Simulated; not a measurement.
# Ca2W: which structure is lowest, part 2 of 2

Aim: relax 2 candidate structures of Ca2W by the same steps and rank them by energy.

DFT PBE, scalar-relativistic, plane waves, PAW.

### 4 Variant: xc rpbe, ecutwfc left out

File input.yaml:

```yaml
crystal:
  lattice:
    - [5.3890132744, 0.0, 0.0]
    - [-2.6945066372, 4.667022397, 0.0]
    - [0.0, 0.0, 2.8191472716]
  atoms:
    - { symbol: Ca, position: [0.3333333333, 0.6666666667, 0.5] }
    - { symbol: Ca, position: [0.6666666667, 0.3333333333, 0.5] }
    - { symbol: W, position: [0.0, 0.0, 0.0] }
kpoints:
  mp_grid: { grid: [12, 12, 12] }
hamiltonian:
  xc: rpbe
scf:
  occupations: { method: gaussian, width: 0.1 }
output:
  forces: true
  eigenvalues: true
  stress: true
```

Command:

```
dft run input.yaml --threads 1 --pin off --max-ram 2560MiB --backend cpu --events-out ev --progress --plain --runs-dir out
```

Output (excerpt; [...] marks lines left out):

```text
Warning: RAYON_NUM_THREADS=1 ignored (pool sized by the plan → 1); use --threads N
[...]
Pseudopotentials: kind: paw
Pseudopotential: Ca, paw, valence charge 10, recommended cutoff 420 eV (normal), Ca.paw
Pseudopotential: W, paw, valence charge 14, recommended cutoff 420 eV (normal), W.paw
Functional definition: RPBE
[...]
Crystal: 3 atoms, lattice volume = 70.903 Å³
Basis set: ecut = 420 eV, 1383 PW (Γ), exchange–correlation on 80×80×40 points (8 copies of the dense FFT grid, shifted against one another)
Bands: 21, of which v1, the nominal top of the filled ones, is band 17 counted from 1 (16 counted from 0)
Symmetry: 24 space group operations
Space group: P6/mmm (ITA 191), of the structure as read, at distance tolerance 4.1e-5 Å
k-points: 133 of 1728
[...]
SCF iter   1: F=—  HF=-14036.927874 eV  |F-HF|=—  |Δ(HF+E_count)|=         —  Δρ=9.36e-3  dr2=2.14e-1  ethr=1.77e-3  ⟨swp⟩=6.9  Hψ=15460  notcnv=0
[...]
SCF iter   7: F=-14036.901015 eV  HF=-14036.901015 eV  |F-HF|=6.96e-9  |Δ(HF+E_count)|=   1.61e-7  Δρ=4.66e-6  dr2=2.17e-8  ethr=2.94e-10  ⟨swp⟩=5.4  Hψ=12554  notcnv=0
[...]
SCF converged after 7 iterations
Free energy (F): -14036.901015 eV
[...]
E sigma→0 (E₀):  -14036.890775 eV
Entropy (-TS):   -0.020481 eV (-6.827 meV/atom)
Fermi energy:    11.058002 eV
[...]
--- Forces (eV/Å), atoms counted from 1 ---
  atom   1  Ca     0.00000000    -0.00000000     0.00000000
  atom   2  Ca     0.00000000     0.00000000    -0.00000000
  atom   3  W      0.00000000     0.00000000     0.00000000
[...]
--- Stress (GPa, compression-positive) ---
        2.149971       0.000000       0.000000
       -0.000000       2.149971       0.000000
        0.000000       0.000000       2.355979
  P = ⅓ Tr σ = 2.2186 GPa (22.186 kbar)
--- Band table (eV; the first three rows and the last of 133) ---
[... band rows left out ...]
[...]
```

Run time: 19 s. Hardware: 1 thread of Intel Xeon Platinum 8259CL at 2.50GHz (Skylake/Cascade Lake), shared host; peak memory 0.5 GiB.

| run | ending | energy change | pressure (GPa) | gap (eV) | force (eV/Å) | cycles | time |
| --- | --- | --- | --- | --- | --- | --- | --- |
| step 3 | converged | - | 0.0 | 0.00 | 0.00 | - | 2.8 min |
| variant | converged | not comparable | 2.2 | 0.00 | 0.00 | 7 | 19 s |

A change of functional puts the total energy on another scale; the pressure goes from 0.0 to 2.2 GPa. At this fixed cell a higher pressure means that this functional prefers a larger volume than the reference.

### 5 Relaxation repeated (candidate A)

File input.yaml:

```yaml
crystal:
  lattice:
    - [5.3890132744, 0.0, 0.0]
    - [-2.6945066372, 4.667022397, 0.0]
    - [0.0, 0.0, 2.8191472716]
  atoms:
    - { symbol: Ca, position: [0.3333333333, 0.6666666667, 0.5] }
    - { symbol: Ca, position: [0.6666666667, 0.3333333333, 0.5] }
    - { symbol: W, position: [0.0, 0.0, 0.0] }
basis:
  ecutwfc: 420
kpoints:
  mp_grid: { grid: [12, 12, 16] }
hamiltonian:
  xc: pbe
scf:
  occupations: { method: gaussian, width: 0.1 }
output:
  forces: true
  stress: true
  eigenvalues: true
relax:
  adjacent_minimum: "off"
  f_tol: 0.01
  max_steps: 80
  cell: { stress_tol: 0.05 }
```

Command:

```
dft run input.yaml --threads 1 --pin off --max-ram 2560MiB --backend cpu --events-out ev --progress --plain --runs-dir out
```

Output (excerpt; [...] marks lines left out):

```text
Warning: RAYON_NUM_THREADS=1 ignored (pool sized by the plan → 1); use --threads N
[...]
[... 4 set-up lines as earlier in the session ...]
[...]
Crystal: 3 atoms, lattice volume = 70.903 Å³
Basis set: ecut = 420 eV, 1383 PW (Γ), exchange–correlation on 80×80×40 points (8 copies of the dense FFT grid, shifted against one another)
Bands: 21, of which v1, the nominal top of the filled ones, is band 17 counted from 1 (16 counted from 0)
[... 2 set-up lines as earlier in the session ...]
k-points: 171 of 2304
[...]
SCF iter   1: F=—  HF=-14015.705579 eV  |F-HF|=—  |Δ(HF+E_count)|=         —  Δρ=1.04e-2  dr2=2.91e-1  ethr=1.77e-3  ⟨swp⟩=6.9  Hψ=19871  notcnv=0
[...]
  atom   3  W      0.00000000     0.00000000     0.00000000
[...]
--- Stress (GPa, compression-positive) ---
       -0.008024       0.000000       0.000000
        0.000000      -0.008024      -0.000000
        0.000000      -0.000000       0.010748
  P = ⅓ Tr σ = -0.0018 GPa (-0.018 kbar)
--- Band table (eV; the first three rows and the last of 171) ---
[... band rows left out ...]
[...]
--- Relaxed structure (2 steps of the walk, 2 accepted, 1 SCFs on fresh bases) ---
  F+E_penalty+E_count = -14015.66870331 eV   max|allowed force component| = 3.701e-17 eV/Å   (the final SCF, on the basis selected at the relaxed cell)
  cell:  # Å, volume = 70.7979 Å³
    - [5.390500620730104, 4.179357491554001e-35, 1.2538072474662003e-34]
    - [-2.695250310365052, 4.668310476668055, -1.5218778294944349e-19]
    - [6.559025002932063e-35, -9.193008659018113e-20, 2.813401002480224]
  atoms:
    - { symbol: Ca, position: [0.3333333333333333, 0.6666666666666666, 0.5] }
    - { symbol: Ca, position: [0.6666666666666667, 0.3333333333333333, 0.5] }
    - { symbol: W, position: [5.077149730664006e-35, -2.7511187799071305e-35, 0.0] }
```

Wall time 65 s (1 thread of Intel Xeon Platinum 8259CL at 2.50GHz (Skylake/Cascade Lake), shared host); peak memory 0.56 GiB.

Relaxation path:

```
step  energy from step 1 (eV/cell)  largest force component (eV/Å)  pressure (GPa)  volume (Å³)
   1                        0.0000                          0.0000           -0.09        70.90
   2                       -0.0001                          0.0000            0.00        70.80
   3                       -0.0001                          0.0000            0.00        70.80
```

Step 1 is the start. Step 3 repeats the geometry before it on a plane-wave basis chosen anew for that cell, so its energy need not be comparable with the rows above.

|  | before | after | change |
| --- | --- | --- | --- |
| a (Å) | 5.389 | 5.391 | 0.0 % |
| b (Å) | 5.389 | 5.391 | 0.0 % |
| c (Å) | 2.819 | 2.813 | -0.2 % |
| volume (Å³/atom) | 23.63 | 23.60 | -0.1 % |
| shortest distance (Å) | 2.819 | 2.813 | -0.2 % |
| space group (0.01 Å) | P6/mmm | P6/mmm | same |

The run keeps the 24 symmetry operations of the start, so it could not have lowered the symmetry.

### 6 Candidate B: cubic Laves (C15) type (Fd-3m, No. 227)

Symmetry: Fd-3m, No. 227, cubic system. The conventional cell has a = 8.362 Å, b = 8.362 Å, c = 8.362 Å, α = 90.00°, β = 90.00°, γ = 90.00°. Ca (site symmetry -3m) has 6 Ca at 2.96 Å as nearest neighbours. W (site symmetry -43m) has 12 Ca at 3.47 Å and 4 W at 3.62 Å as nearest neighbours.

```xyz
6
Lattice="0.0000 4.1808 4.1808 4.1808 0.0000 4.1808 4.1808 4.1808 0.0000" Properties=species:S:1:pos:R:3 pbc="T T T"
Ca    5.2260    5.2260    5.2260
Ca    5.2260    3.1356    3.1356
Ca    3.1356    3.1356    5.2260
Ca    3.1356    5.2260    3.1356
W     0.0000    0.0000    0.0000
W     2.0904    2.0904    2.0904
```

### 7 Probe: one point at the start (candidate B)

File input.yaml:

```yaml
crystal:
  lattice:
    - [0.0, 4.1807671299, 4.1807671299]
    - [4.1807671299, 0.0, 4.1807671299]
    - [4.1807671299, 4.1807671299, 0.0]
  atoms:
    - { symbol: Ca, position: [0.625, 0.625, 0.625] }
    - { symbol: Ca, position: [0.125, 0.625, 0.625] }
    - { symbol: Ca, position: [0.625, 0.625, 0.125] }
    - { symbol: Ca, position: [0.625, 0.125, 0.625] }
    - { symbol: W, position: [0.0, 0.0, 0.0] }
    - { symbol: W, position: [0.25, 0.25, 0.25] }
basis:
  ecutwfc: 420
kpoints:
  mp_grid: { grid: [4, 4, 4] }
hamiltonian:
  xc: pbe
scf:
  occupations: { method: gaussian, width: 0.1 }
  lower_state_search: "off"
output:
  forces: true
  stress: true
  eigenvalues: true
```

Command:

```
dft run input.yaml --threads 1 --pin off --max-ram 2560MiB --backend cpu --events-out ev --progress --plain --runs-dir out
```

Output (excerpt; [...] marks lines left out):

```text
Warning: RAYON_NUM_THREADS=1 ignored (pool sized by the plan → 1); use --threads N
[...]
[... 4 set-up lines as earlier in the session ...]
[...]
Crystal: 6 atoms, lattice volume = 146.150 Å³
Basis set: ecut = 420 eV, 2837 PW (Γ), exchange–correlation on 80×80×80 points (8 copies of the dense FFT grid, shifted against one another)
Bands: 41, of which v1, the nominal top of the filled ones, is band 34 counted from 1 (33 counted from 0)
Symmetry: 48 space group operations
Space group: Fd-3m (ITA 227), of the structure as read, at distance tolerance 5.3e-5 Å
k-points: 8 of 64
[...]
SCF iter   1: F=—  HF=-28026.363608 eV  |F-HF|=—  |Δ(HF+E_count)|=         —  Δρ=5.25e-3  dr2=1.05e-1  ethr=1.77e-3  ⟨swp⟩=9.5  Hψ=1572  notcnv=0
[...]
SCF iter   6: F=-28026.360465 eV  HF=-28026.360465 eV  |F-HF|=2.42e-8  |Δ(HF+E_count)|=   1.57e-7  Δρ=8.38e-6  dr2=8.05e-8  ethr=1.47e-10  ⟨swp⟩=8.2  Hψ=1453  notcnv=0
[...]
SCF converged after 6 iterations
Free energy (F): -28026.360465 eV
[...]
E sigma→0 (E₀):  -28026.319600 eV
Entropy (-TS):   -0.081730 eV (-13.622 meV/atom)
Fermi energy:    10.561181 eV
[...]
--- Forces (eV/Å), atoms counted from 1 ---
  atom   1  Ca     0.00000000    -0.00000000     0.00000000
  atom   2  Ca     0.00000000    -0.00000000    -0.00000000
  atom   3  Ca     0.00000000    -0.00000000     0.00000000
  atom   4  Ca     0.00000000    -0.00000000     0.00000000
  atom   5  W      0.00000000     0.00000000     0.00000000
  atom   6  W      0.00000000     0.00000000     0.00000000
[...]
--- Stress (GPa, compression-positive) ---
        0.298887      -0.000000       0.000000
        0.000000       0.298887       0.000000
        0.000000       0.000000       0.298887
  P = ⅓ Tr σ = 0.2989 GPa (2.989 kbar)
--- Band table (eV; the first three rows and the last of 8) ---
[...]
```

Wall time 3.5 s (1 thread of Intel Xeon Platinum 8259CL at 2.50GHz (Skylake/Cascade Lake), shared host); peak memory 0.44 GiB.

Read-out: pressure 0.3 GPa, largest force 0.00 eV/Å, gap on this mesh none (metal). By this gap the next run takes a mesh of 8×8×8.

### 8 Relaxing cell and atoms (candidate B)

Changes to input.yaml since step 7:

```diff
@@ -15,3 +15,3 @@
 kpoints:
-  mp_grid: { grid: [4, 4, 4] }
+  mp_grid: { grid: [8, 8, 8] }
 hamiltonian:
@@ -20,3 +20,2 @@
   occupations: { method: gaussian, width: 0.1 }
-  lower_state_search: "off"
 output:
@@ -25 +24,10 @@
   eigenvalues: true
+  write_density: true
+  write_potential: true
+  elf: true
+  volumetric_format: npy
+relax:
+  adjacent_minimum: "off"
+  f_tol: 0.01
+  max_steps: 80
+  cell: { stress_tol: 0.05 }
```

Command:

```
dft run input.yaml --threads 1 --pin off --max-ram 2560MiB --backend cpu --events-out ev --progress --plain --runs-dir out
```

Output (excerpt; [...] marks lines left out):

```text
Warning: RAYON_NUM_THREADS=1 ignored (pool sized by the plan → 1); use --threads N
[...]
[... 4 set-up lines as earlier in the session ...]
[...]
Crystal: 6 atoms, lattice volume = 146.150 Å³
Basis set: ecut = 420 eV, 2837 PW (Γ), exchange–correlation on 80×80×80 points (8 copies of the dense FFT grid, shifted against one another)
Bands: 41, of which v1, the nominal top of the filled ones, is band 34 counted from 1 (33 counted from 0)
[... 2 set-up lines as earlier in the session ...]
k-points: 29 of 512
[...]
SCF iter   1: F=—  HF=-28026.425494 eV  |F-HF|=—  |Δ(HF+E_count)|=         —  Δρ=5.45e-3  dr2=9.18e-2  ethr=1.77e-3  ⟨swp⟩=9.1  Hψ=5896  notcnv=0
[...]
        0.000000       0.009145      -0.000000
        0.000000       0.000000       0.009145
  P = ⅓ Tr σ = 0.0091 GPa (0.091 kbar)
--- Band table (eV; the first three rows and the last of 29) ---
[...]
--- Relaxed structure (2 steps of the walk, 2 accepted, 1 SCFs on fresh bases) ---
  F+E_penalty+E_count = -28026.41858075 eV   max|allowed force component| = 2.217e-17 eV/Å   (the final SCF, on the basis selected at the relaxed cell)
  cell:  # Å, volume = 146.7392 Å³
    - [-1.154420226202907e-35, 4.186380743987605, 4.186380743987605]
    - [4.186380743987605, -9.951898501749198e-36, 4.186380743987605]
    - [4.186380743987605, 4.186380743987605, 2.069994888363833e-35]
  atoms:
    - { symbol: Ca, position: [0.625, 0.625, 0.625] }
    - { symbol: Ca, position: [0.1250000000000001, 0.625, 0.625] }
    - { symbol: Ca, position: [0.625, 0.625, 0.1250000000000001] }
    - { symbol: Ca, position: [0.625, 0.1250000000000001, 0.625] }
    - { symbol: W, position: [2.8711539044631297e-35, -5.238456288087326e-35, -4.3587155374161716e-35] }
    - { symbol: W, position: [0.25, 0.25, 0.25] }
```

Run time: 52 s. Hardware: 1 thread of Intel Xeon Platinum 8259CL at 2.50GHz (Skylake/Cascade Lake), shared host; peak memory 0.53 GiB.

The steps of the relaxation:

| step | E - E(step 1) (eV/cell) | largest force component (eV/Å) | pressure (GPa) | volume (Å³) |
| --- | --- | --- | --- | --- |
| 1 | 0.0000 | 0.0000 | 0.17 | 146.15 |
| 2 | -0.0003 | 0.0000 | 0.01 | 146.74 |
| 3 | -0.0003 | 0.0000 | 0.01 | 146.74 |

Step 1 is the start. Step 3 repeats the geometry before it on a plane-wave basis chosen anew for that cell, so its energy need not be comparable with the rows above.

Lengths and angles in the start's conventional setting:

|  | before | after | change |
| --- | --- | --- | --- |
| a (Å) | 8.362 | 8.373 | +0.1 % |
| b (Å) | 8.362 | 8.373 | +0.1 % |
| c (Å) | 8.362 | 8.373 | +0.1 % |
| volume (Å³/atom) | 24.36 | 24.46 | +0.4 % |
| shortest distance (Å) | 2.956 | 2.960 | +0.1 % |
| space group (0.01 Å) | Fd-3m | Fd-3m | same |

The run keeps the 48 symmetry operations of the start, so it could not have lowered the symmetry.

The maps below are laid out on this run's own conventional cell (a, b, c = 8.373, 8.373, 8.373 Å).

Density in a lattice plane of the grid's cell (edges 8.37 and 8.37 Å, at 0.125 of the third edge), which holds Ca.

Values in e/Å³, 12 rows by 12 columns:
```
0.27 0.19 0.12 0.25 3.80 3.72 0.23 0.10 0.12 0.13 0.14 0.19
0.13 0.12 0.10 0.26 3.82 3.80 0.22 0.12 0.19 0.26 0.19 0.14
0.10 0.25 0.26 0.11 0.26 0.25 0.10 0.13 0.26 0.53 0.26 0.13
0.22 3.80 3.83 0.26 0.10 0.12 0.13 0.14 0.19 0.26 0.19 0.12
0.23 3.72 3.80 0.25 0.12 0.19 0.27 0.19 0.14 0.13 0.12 0.10
0.11 0.23 0.22 0.10 0.13 0.27 0.53 0.27 0.13 0.10 0.22 0.23
0.23 0.10 0.12 0.13 0.14 0.19 0.27 0.19 0.12 0.25 3.80 3.72
0.22 0.12 0.19 0.26 0.19 0.14 0.13 0.12 0.10 0.26 3.82 3.80
0.10 0.13 0.26 0.53 0.26 0.13 0.10 0.25 0.26 0.11 0.26 0.25
0.13 0.14 0.19 0.26 0.19 0.12 0.22 3.80 3.83 0.26 0.10 0.12
0.27 0.19 0.14 0.13 0.12 0.10 0.23 3.72 3.80 0.25 0.12 0.19
0.53 0.27 0.13 0.10 0.22 0.23 0.11 0.23 0.22 0.10 0.13 0.27
```
Columns run along the first of these edges and rows up along the second, over one cell in 12 and 12 even steps from the bottom left corner. Atoms in the plane (fractional): Ca at (0.12, 0.62), Ca at (0.62, 0.12), Ca at (0.38, 0.88), Ca at (0.88, 0.38).

ELF in the same plane.

Ten even steps from ' ' (0.07) to '@' (0.85):
```
..::::====..  ==@@@@@@==    ......::==++++==::..
::--==++==  ::@@@@@@@@%%..  --++++======++==--::
====++++==  ::%%@@@@@@%%..  ==++==--::----==++==
==::......    ==%%@@@@==  ..====::::..::::==++++
..  ..::..      ..::..  ..==++--::::::::::--++==
  ==@@@@%%==    ......::==++++==::::..::::====..
..%%@@@@@@%%::  ==++++======++==----::--==++==  
..%%@@@@@@@@::  ==++==--::::--==++======++++--  
  ==@@@@@@==  ..====::::....::==++++==::......  
    ....    ..==++--::..::..::--++==..    ....  
    ......::==++++==::....::::====..  ==@@@@@@==
..  --++++======++==--::::--==++==  ::@@@@@@@@%%
..  ==++==--::----==++======++++==  ::%%@@@@@@%%
  ..====::::..::::==++++==::......    ==%%@@@@==
..==++--::::::::::--++==..  ..::..      ..::..  
==++++==::::..::::====..  ==@@@@%%==    ......::
====++==----::--==++==  ..%%@@@@@@%%::  ==++++==
::::--==++======++++--  ..%%@@@@@@@@::  ==++==--
....::==++++==::......    ==@@@@@@==  ..====::::
::..::--++==..    ....      ....    ..==++--::..
```
Columns run along the first of these edges and rows up along the second, over one cell in 24 and 20 even steps from the bottom left corner. Atoms in the plane (fractional): Ca at (0.12, 0.62), Ca at (0.62, 0.12), Ca at (0.38, 0.88), Ca at (0.88, 0.38).

Both are smooth fields of the valence electrons: close to the nuclei they are not physical.

Outside the cores ELF peaks at 0.59 between the atoms, 1.8 Å from Ca.

### 9 Changing settings: xc rpbe, accuracy high, ecutwfc left out

Changes to input.yaml since step 8:

```diff
@@ -12,4 +12,2 @@
     - { symbol: W, position: [0.25, 0.25, 0.25] }
-basis:
-  ecutwfc: 420
 kpoints:
@@ -17,3 +15,3 @@
 hamiltonian:
-  xc: pbe
+  xc: rpbe
 scf:
@@ -22,8 +20,4 @@
   forces: true
+  eigenvalues: true
   stress: true
-  eigenvalues: true
-  write_density: true
-  write_potential: true
-  elf: true
-  volumetric_format: npy
 relax:
@@ -33 +27,2 @@
   cell: { stress_tol: 0.05 }
+accuracy: high
```

Command:

```
dft run input.yaml --threads 1 --pin off --max-ram 2560MiB --backend cpu --events-out ev --progress --plain --runs-dir out
```

Output (excerpt; [...] marks lines left out):

```text
Warning: RAYON_NUM_THREADS=1 ignored (pool sized by the plan → 1); use --threads N
[...]
[... 4 set-up lines as earlier in the session ...]
[...]
Crystal: 6 atoms, lattice volume = 146.150 Å³
Basis set: ecut = 420 eV, 2837 PW (Γ), exchange–correlation on 90×90×90 points (8 copies of the dense FFT grid, shifted against one another)
Bands: 41, of which v1, the nominal top of the filled ones, is band 34 counted from 1 (33 counted from 0)
[... 2 set-up lines as earlier in the session ...]
k-points: 29 of 512
[...]
SCF iter   1: F=—  HF=-28068.912992 eV  |F-HF|=—  |Δ(HF+E_count)|=         —  Δρ=6.70e-3  dr2=1.76e-1  ethr=1.77e-3  ⟨swp⟩=9.2  Hψ=5866  notcnv=0
[...]
        0.000000       0.011044      -0.000000
       -0.000000      -0.000000       0.011044
  P = ⅓ Tr σ = 0.0110 GPa (0.110 kbar)
--- Band table (eV; the first three rows and the last of 29) ---
[...]
--- Relaxed structure (3 steps of the walk, 3 accepted, 1 SCFs on fresh bases) ---
  F+E_penalty+E_count = -28068.95697334 eV   max|allowed force component| = 3.816e-17 eV/Å   (the final SCF, on the basis selected at the relaxed cell)
  cell:  # Å, volume = 154.5788 Å³
    - [-3.1368384077513467e-34, 4.259644057025541, 4.259644057025541]
    - [4.259644057025541, -6.623983642764266e-34, 4.259644057025541]
    - [4.259644057025541, 4.259644057025541, -1.6082267978826706e-34]
  atoms:
    - { symbol: Ca, position: [0.625, 0.625, 0.625] }
    - { symbol: Ca, position: [0.1250000000000001, 0.625, 0.625] }
    - { symbol: Ca, position: [0.625, 0.625, 0.1250000000000001] }
    - { symbol: Ca, position: [0.625, 0.1250000000000001, 0.625] }
    - { symbol: W, position: [-1.8119613486439753e-34, 2.2716258908696534e-34, 1.126363386359569e-34] }
    - { symbol: W, position: [0.25, 0.25, 0.25] }
```

It took 60 s on 1 thread of Intel Xeon Platinum 8259CL at 2.50GHz (Skylake/Cascade Lake), shared host; peak memory 0.57 GiB.

| run | ending | energy change | pressure (GPa) | gap (eV) | force (eV/Å) | cycles | time |
| --- | --- | --- | --- | --- | --- | --- | --- |
| step 8 | converged | - | 0.0 | 0.00 | 0.00 | - | 52 s |
| variant | converged | not comparable | 0.0 | 0.00 | 0.00 | - | 60 s |

A change of functional puts the total energy on another scale; the final volume goes from 146.74 to 154.58 Å³. The accuracy level changed too.

### 10 Ranking

What follows sums up all 2 parts.

Formation energies count from the elements, computed with the same settings in runs not shown here.

```
candidate                                    start  space group at the end  atoms  volume (Å³/atom)  energy above the lowest (meV/atom)  gap on the mesh (eV)  formation energy (eV/atom)
        A             ThCu2 type (P6/mmm, No. 191)                  P6/mmm      3             23.60                                 0.0                  0.00                      +0.962
        B  cubic Laves (C15) type (Fd-3m, No. 227)                   Fd-3m      6             24.46                               821.4                  0.00                      +1.784
```

In words: A (P6/mmm) is lowest, 821 meV/atom under B. The ranking holds among these candidates alone. The lowest formation energy here, +0.96 eV/atom, is positive, so the elements lie lower than the structures tried; another structure of the compound can lie lower. Spin-orbit coupling is left out for W.
